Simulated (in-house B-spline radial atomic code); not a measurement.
# Ds⁴⁺: excited configurations

Aim: the energies of several excited configurations of Ds⁴⁺ above a reference configuration, each from its own self-consistent run.

Program: in-house B-spline radial atomic code version 1. Level of theory: Dirac-Hartree-Fock, average of configuration, Fermi nucleus, basis-set limit. These are calculated values, not measurements, unless marked.

### Step 1. The system

- element: darmstadtium (Z = 110)
- charge: +4
- electrons: 106
- configuration: [Rn] 5f14 6d5 7s1
- Hamiltonian: Dirac-Coulomb
- nucleus: Fermi, rms radius 6.052 fm

Outer shells as boxes (Hund's rule):

[Rn] 5f14 6d5 7s1
```
[Rn] core
5f [↑↓][↑↓][↑↓][↑↓][↑↓][↑↓][↑↓]
6d [↑ ][↑ ][↑ ][↑ ][↑ ]
7s [↑ ]
```

The boxes draw the filling by Hund's rule, which heavy ions in jj coupling don't follow; these runs average over all states of the configuration.

The configuration is taken from the isoelectronic series, and need not be the lowest at this charge.

The run's settings:

```ini
Z = 110
electrons = 106.0
configuration = [Rn] 5f14 6d5 7s1
hamiltonian = dirac
method = hf
spin_polarised = False
nucleus = fermi
rms_radius = 6.0522139476378785
mass_number = 282
atomic_mass = 282.166174
speed_of_light = 137.035999084
```

The reference is known from an earlier run: -45032.653471 hartree in all. Up to eight levels, counted from the top:

```tsv
orbital	occupation	energy (eV)	<r> (bohr)
6s1/2	2	-184.88	0.9834
6p1/2	2	-144.44	1.050
5f5/2	6	-122.03	0.7394
5f7/2	8	-116.44	0.7570
6p3/2	4	-104.01	1.267
6d3/2	2	-57.490	1.579
6d5/2	3	-54.481	1.662
7s1/2	1	-50.112	2.197
```

### Step 2. [Xe] 4f14 5d9 5f14 6s2 6p6 6d5 7s1 7g1

Changes to the settings of step 1:

```diff
@@ -2,3 +2,3 @@
 electrons = 106.0
-configuration = [Rn] 5f14 6d5 7s1
+configuration = [Xe] 4f14 5d9 5f14 6s2 6p6 6d5 7s1 7g1
 hamiltonian = dirac
```

Main fields of the result record, rounded:

```text
{
  "status": "converged",
  "scf [iteration, energy, orbital gradient]": [
    [1, -45009.6785719, 3.72],
    [2, -45020.2767751, 0.286],
    [3, -45021.1918392, 0.126],
    [4, -45021.2747884, 0.0514],
    [5, -45021.2862846, 0.0117],
    [6, -45021.2872061, 0.00101],
    [7, -45021.287215, 0.000448],
    [8, -45021.2872185, 4.87e-05],
    [9, -45021.2872186, 8.82e-07]
  ],
  "energy [hartree]": {"total": -45021.2872186, "kinetic": 62908.8791782, "nuclear": -123182.284895, "coulomb": 15898.6864225, "exact_exchange": -646.567924534},
  "breit [hartree]": {"gaunt": 82.54273, "retardation": -8.401456, "frequency_dependence": -2.353367},
  "qed [hartree]": {"self_energy": 78.63937, "uehling": -27.08002, "wichmann_kroll": 1.69375},
  "recoil [hartree]": 0.04333151,
  "total_with_corrections [hartree]": -44896.2028773,
  "orbitals [hartree, bohr; first row names the columns]": [
    ["name", "occ", "eps", "<r>"],
    ["1s1/2", 2.0, -6736.4917, 0.010168],
    ["2s1/2", 2.0, -1367.0025, 0.041707],
    ["2p1/2", 2.0, -1328.1788, 0.032587],
    ["2p3/2", 4.0, -968.36671, 0.04558],
    ["3s1/2", 2.0, -370.09048, 0.11023],
    ["3p1/2", 2.0, -351.68937, 0.10218],
    ["3p3/2", 4.0, -264.44587, 0.12525],
    ["3d3/2", 4.0, -236.18042, 0.10701],
    ["3d5/2", 6.0, -221.00832, 0.11336],
    ["4s1/2", 2.0, -108.37631, 0.23678],
    ["4p1/2", 2.0, -99.463619, 0.23261],
    ["4p3/2", 4.0, -74.566245, 0.2741],
    ["4d3/2", 4.0, -60.741828, 0.26622],
    ["4d5/2", 6.0, -56.619292, 0.27757],
    ["5s1/2", 2.0, -30.144667, 0.47273],
    ["5p1/2", 2.0, -26.134846, 0.48181],
    ["5p3/2", 4.0, -19.152454, 0.56279],
    ["4f5/2", 6.0, -38.499399, 0.25693],
    ["4f7/2", 8.0, -37.310843, 0.26221],
    ["5d3/2", 3.6, -13.30985, 0.59793],
    ["5d5/2", 5.4, -12.283371, 0.62271],
    ["5f5/2", 6.0, -5.2239284, 0.72758],
    ["5f7/2", 8.0, -5.0120073, 0.74386],
    ["6s1/2", 2.0, -7.4467446, 0.97164],
    ["6p1/2", 2.0, -5.9324156, 1.0334],
    ["6p3/2", 4.0, -4.3774903, 1.2379],
    ["6d3/2", 2.0, -2.5875182, 1.5066],
    ["6d5/2", 3.0, -2.4586963, 1.5804],
    ["7s1/2", 1.0, -2.1966298, 2.0913],
    ["7g7/2", 0.44444, -0.25980313, 12.315],
    ["7g9/2", 0.55556, -0.25999953, 12.3]
  ],
  "sum_r [bohr^k]": {"-1": 1120.579, "1": 61.8957, "2": 220.2317},
  "energy_minus_base [hartree]": 11.3662529,
  "energy_minus_base_with_corrections [hartree]": 11.356716
}
```

Run time: 2.4 s. Hardware: 1 thread, shared host.

energy_minus_base is the energy less that of the reference run.

### Step 3. [Xe] 4f14 5d9 5f14 6s2 6p6 6d5 7s1 7d1

Changes to the settings of step 2:

```diff
@@ -2,3 +2,3 @@
 electrons = 106.0
-configuration = [Xe] 4f14 5d9 5f14 6s2 6p6 6d5 7s1 7g1
+configuration = [Xe] 4f14 5d9 5f14 6s2 6p6 6d5 7s1 7d1
 hamiltonian = dirac
```

Results of the run:

```text
{
  "status": "converged",
  "scf [iteration, energy, orbital gradient]": [
    [1, -45010.4629633, 3.72],
    [2, -45020.9462289, 0.286],
    [3, -45021.8232573, 0.126],
    [4, -45021.9115345, 0.0515],
    [5, -45021.9238165, 0.0117],
    [6, -45021.9248019, 0.00107],
    [7, -45021.9248123, 0.000492],
    [8, -45021.9248167, 4.66e-05],
    [9, -45021.9248167, 9.35e-07]
  ],
  "energy [hartree]": {"total": -45021.9248167, "kinetic": 62909.4645071, "nuclear": -123203.184504, "coulomb": 15918.4002402, "exact_exchange": -646.605059595},
  "breit [hartree]": {"gaunt": 82.54297, "retardation": -8.401505, "frequency_dependence": -2.35336},
  "qed [hartree]": {"self_energy": 78.63917, "uehling": -27.07995, "wichmann_kroll": 1.693746},
  "recoil [hartree]": 0.04333248,
  "total_with_corrections [hartree]": -44896.8404086,
  "orbitals [hartree, bohr; first row names the columns]": [
    ["name", "occ", "eps", "<r>"],
    ["1s1/2", 2.0, -6736.301, 0.010168],
    ["2s1/2", 2.0, -1366.8117, 0.041707],
    ["2p1/2", 2.0, -1327.9879, 0.032587],
    ["2p3/2", 4.0, -968.17595, 0.04558],
    ["3s1/2", 2.0, -369.90056, 0.11023],
    ["3p1/2", 2.0, -351.49939, 0.10218],
    ["3p3/2", 4.0, -264.2561, 0.12525],
    ["3d3/2", 4.0, -235.99052, 0.10701],
    ["3d5/2", 6.0, -220.81847, 0.11336],
    ["4s1/2", 2.0, -108.18717, 0.23678],
    ["4p1/2", 2.0, -99.274542, 0.23261],
    ["4p3/2", 4.0, -74.377298, 0.2741],
    ["4d3/2", 4.0, -60.552985, 0.26622],
    ["4d5/2", 6.0, -56.430484, 0.27757],
    ["5s1/2", 2.0, -29.956751, 0.47274],
    ["5p1/2", 2.0, -25.94713, 0.48182],
    ["5p3/2", 4.0, -18.96495, 0.5628],
    ["4f5/2", 6.0, -38.310404, 0.25694],
    ["4f7/2", 8.0, -37.121862, 0.26221],
    ["5d3/2", 3.6, -13.122657, 0.59794],
    ["5d5/2", 5.4, -12.096265, 0.62274],
    ["5f5/2", 6.0, -5.037348, 0.72781],
    ["5f7/2", 8.0, -4.8254931, 0.74412],
    ["6s1/2", 2.0, -7.2624435, 0.97199],
    ["6p1/2", 2.0, -5.7495422, 1.0339],
    ["6p3/2", 4.0, -4.1969206, 1.2387],
    ["6d3/2", 2.0, -2.4104419, 1.5074],
    ["6d5/2", 3.0, -2.2825329, 1.5816],
    ["7s1/2", 1.0, -2.0276659, 2.1066],
    ["7d3/2", 0.4, -0.91235148, 3.7202],
    ["7d5/2", 0.6, -0.88828416, 3.8392]
  ],
  "sum_r [bohr^k]": {"-1": 1120.769, "1": 53.40989, "2": 63.55005},
  "energy_minus_base [hartree]": 10.7286547,
  "energy_minus_base_with_corrections [hartree]": 10.7191847
}
```

It took 2.1 s on 1 thread, shared host.

### Step 4. Run with [Rn] 5f13 6d5 7s1 8f1

Changes to the settings of step 3:

```diff
@@ -2,3 +2,3 @@
 electrons = 106.0
-configuration = [Xe] 4f14 5d9 5f14 6s2 6p6 6d5 7s1 7d1
+configuration = [Rn] 5f13 6d5 7s1 8f1
 hamiltonian = dirac
```

Results of the run:

```text
{
  "status": "converged",
  "scf [iteration, energy, orbital gradient]": [
    [1, -45017.3914783, 3.73],
    [2, -45028.0118678, 0.278],
    [3, -45028.7460827, 0.12],
    [4, -45028.828093, 0.0489],
    [5, -45028.8397335, 0.011],
    [6, -45028.8406798, 0.00105],
    [7, -45028.8406899, 0.000473],
    [8, -45028.8406942, 4.65e-05],
    [9, -45028.8406942, 1.08e-06]
  ],
  "energy [hartree]": {"total": -45028.8406942, "kinetic": 62917.0364801, "nuclear": -123212.239939, "coulomb": 15913.8995866, "exact_exchange": -647.536822139},
  "breit [hartree]": {"gaunt": 82.56705, "retardation": -8.405401, "frequency_dependence": -2.35351},
  "qed [hartree]": {"self_energy": 78.63876, "uehling": -27.07932, "wichmann_kroll": 1.693707},
  "recoil [hartree]": 0.04331693,
  "total_with_corrections [hartree]": -44903.7360869,
  "orbitals [hartree, bohr; first row names the columns]": [
    ["name", "occ", "eps", "<r>"],
    ["1s1/2", 2.0, -6736.2128, 0.010168],
    ["2s1/2", 2.0, -1366.7453, 0.041708],
    ["2p1/2", 2.0, -1327.9137, 0.032588],
    ["2p3/2", 4.0, -968.11605, 0.045581],
    ["3s1/2", 2.0, -369.90298, 0.11023],
    ["3p1/2", 2.0, -351.49581, 0.10218],
    ["3p3/2", 4.0, -264.26327, 0.12526],
    ["3d3/2", 4.0, -235.98882, 0.10702],
    ["3d5/2", 6.0, -220.82076, 0.11336],
    ["4s1/2", 2.0, -108.2152, 0.23679],
    ["4p1/2", 2.0, -99.303777, 0.23261],
    ["4p3/2", 4.0, -74.406641, 0.27412],
    ["4d3/2", 4.0, -60.587821, 0.26598],
    ["4d5/2", 6.0, -56.466, 0.2773],
    ["5s1/2", 2.0, -30.042104, 0.47317],
    ["5p1/2", 2.0, -26.048029, 0.48233],
    ["5p3/2", 4.0, -19.085282, 0.56338],
    ["4f5/2", 6.0, -38.335086, 0.25725],
    ["4f7/2", 8.0, -37.146884, 0.26254],
    ["5d3/2", 4.0, -13.18436, 0.5994],
    ["5d5/2", 6.0, -12.159407, 0.62444],
    ["6s1/2", 2.0, -7.3903744, 0.97323],
    ["6p1/2", 2.0, -5.8788513, 1.0354],
    ["6p3/2", 4.0, -4.332076, 1.2406],
    ["5f5/2", 5.5714, -5.1629687, 0.72926],
    ["5f7/2", 7.4286, -4.953714, 0.74565],
    ["6d3/2", 2.0, -2.5496968, 1.5103],
    ["6d5/2", 3.0, -2.4220856, 1.584],
    ["7s1/2", 1.0, -2.1636943, 2.0955],
    ["8f5/2", 0.42857, -0.36722436, 9.0417],
    ["8f7/2", 0.57143, -0.36611506, 9.0804]
  ],
  "sum_r [bohr^k]": {"-1": 1120.851, "1": 58.61482, "2": 140.5366},
  "energy_minus_base [hartree]": 3.81277723,
  "energy_minus_base_with_corrections [hartree]": 3.82350639
}
```

It took 2.3 s on 1 thread, shared host.

Radial density 4πr²n(r) and radial functions P(r) = rR(r):

```tsv
r (bohr)	4πr²n	6d5/2	7s1/2	8f7/2
0.00183	114.6	0.0001	0.0797	0.0000
0.00307	163.2	0.0003	0.0868	0.0000
0.00513	194.5	0.0014	0.0757	0.0000
0.00857	184.6	0.0056	0.0309	0.0000
0.0143	164.5	0.0200	-0.0513	0.0002
0.0239	204.5	0.0624	-0.1213	0.0009
0.0400	209.2	0.1534	-0.0545	0.0045
0.0669	194.5	0.2371	0.1446	0.0180
0.112	204.6	0.0767	0.0531	0.0489
0.187	165.3	-0.2979	-0.2335	0.0671
0.312	108.3	-0.0167	0.2103	-0.0049
0.522	70.38	0.4767	0.0269	-0.1066
0.872	33.21	-0.3416	-0.4380	-0.0234
1.46	10.68	-0.9292	0.5548	0.1847
2.44	1.505	-0.4219	0.7145	0.1935
4.07	0.07485	-0.0402	0.1234	-0.2276
6.81	0.001580	-0.0003	0.0018	0.0364
11.4	0.1270	0.0000	0.0000	0.3574
19.0	0.0003480	0.0000	0.0000	0.0189
31.8	7.322e-11	0.0000	0.0000	0.0000
```

On the record's full grid the radial density has clear maxima near r = 0.0066, 0.031, 0.086, 0.24, 8.8 bohr.

X-ray form factor of the spherical density:

```tsv
sinθ/λ (1/Å)	f (electrons)
0	106.000
0.1	101.754
0.2	93.601
0.3	84.082
0.4	75.245
0.6	61.187
0.8	51.100
1	43.761
1.4	33.939
1.8	27.105
2.5	18.619
4	11.732
6	7.168
```

[end of part 1 of 2]
